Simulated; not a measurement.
# Ge6Mo2W: the cost of one run

Method: DFT PBE, scalar-relativistic, plane waves, PAW.

## (1) The system as given

Symmetry: I4/mmm, No. 139, tetragonal system. Conventional cell: a = 3.339 Å, b = 3.339 Å, c = 24.860 Å, α = 90.00°, β = 90.00°, γ = 90.00°. Around Ge (site symmetry 4mm) lie 5 Ge at 2.68 to 2.77 Å and 4 Mo at 2.71 Å and 1 W at 2.81 Å. Ge (site symmetry 4mm) has 5 Ge at 2.68 to 2.78 Å and 5 Mo at 2.72 to 2.80 Å in its first shell of neighbours. Around Ge (site symmetry 4mm) lie 5 Ge at 2.70 to 2.77 Å and 4 W at 2.72 Å and 1 Mo at 2.79 Å. Mo (site symmetry 4mm) has 10 Ge at 2.71 to 2.80 Å in its first shell of neighbours. Around W (site symmetry 4/mmm) lie 10 Ge at 2.72 to 2.81 Å.

Coordinates:

```cif
data_structure
_symmetry_space_group_name_H-M 'I4/mmm'
_symmetry_Int_Tables_number 139
_cell_length_a 3.3391
_cell_length_b 3.3391
_cell_length_c 24.8601
_cell_angle_alpha 90.000
_cell_angle_beta 90.000
_cell_angle_gamma 90.000
_cell_volume 277.17
loop_
_atom_site_label
_atom_site_type_symbol
_atom_site_symmetry_multiplicity
_atom_site_Wyckoff_symbol
_atom_site_fract_x
_atom_site_fract_y
_atom_site_fract_z
_atom_site_occupancy
Ge1 Ge 4 e 0.00000 0.00000 0.11290 1
Ge2 Ge 4 e 0.50000 0.50000 0.27938 1
Ge3 Ge 4 e 0.00000 0.00000 0.44571 1
Mo1 Mo 4 e 0.50000 0.50000 0.16656 1
W1 W 2 a 0.00000 0.00000 0.00000 1
```

The start is the relaxed end of an invented cell (made as: elements ordered on the sites of the Ge2W type, Mo/W on W (I4/mmm, No. 139)), taken up again for a closer look.

## (2) A first look at the guess

input.yaml

```yaml
crystal:
  lattice:
    - [-1.669535, 1.669535, 12.4300451]
    - [1.669535, -1.669535, 12.4300451]
    - [1.669535, 1.669535, -12.4300451]
  atoms:
    - { symbol: Ge, position: [0.112901, 0.112901, 0.0] }
    - { symbol: Ge, position: [0.779384, 0.779384, 0.0] }
    - { symbol: Ge, position: [0.445715, 0.445715, 0.0] }
    - { symbol: Ge, position: [0.220616, 0.220616, 0.0] }
    - { symbol: Ge, position: [0.887099, 0.887099, 0.0] }
    - { symbol: Ge, position: [0.554285, 0.554285, 0.0] }
    - { symbol: Mo, position: [0.666561, 0.666561, 0.0] }
    - { symbol: Mo, position: [0.333439, 0.333439, 0.0] }
    - { symbol: W, position: [0.0, 0.0, 0.0] }
basis:
  ecutwfc: 420
kpoints:
  mp_grid: { grid: [8, 8, 8] }
hamiltonian:
  xc: pbe
scf:
  occupations: { method: gaussian, width: 0.1 }
  lower_state_search: "off"
output:
  forces: true
  stress: true
  eigenvalues: true
```

Started as:

```sh
> dft run input.yaml --threads 4 --pin off --max-ram 8192MiB --backend cpu --events-out ev --progress --plain --runs-dir out
```

**Question.** How long does this run take on 4 threads of Intel Xeon Platinum 8259CL at 2.50GHz (Skylake/Cascade Lake), shared host, and how much memory does it need?

About 9.2 s, with a peak of 0.92 GiB.
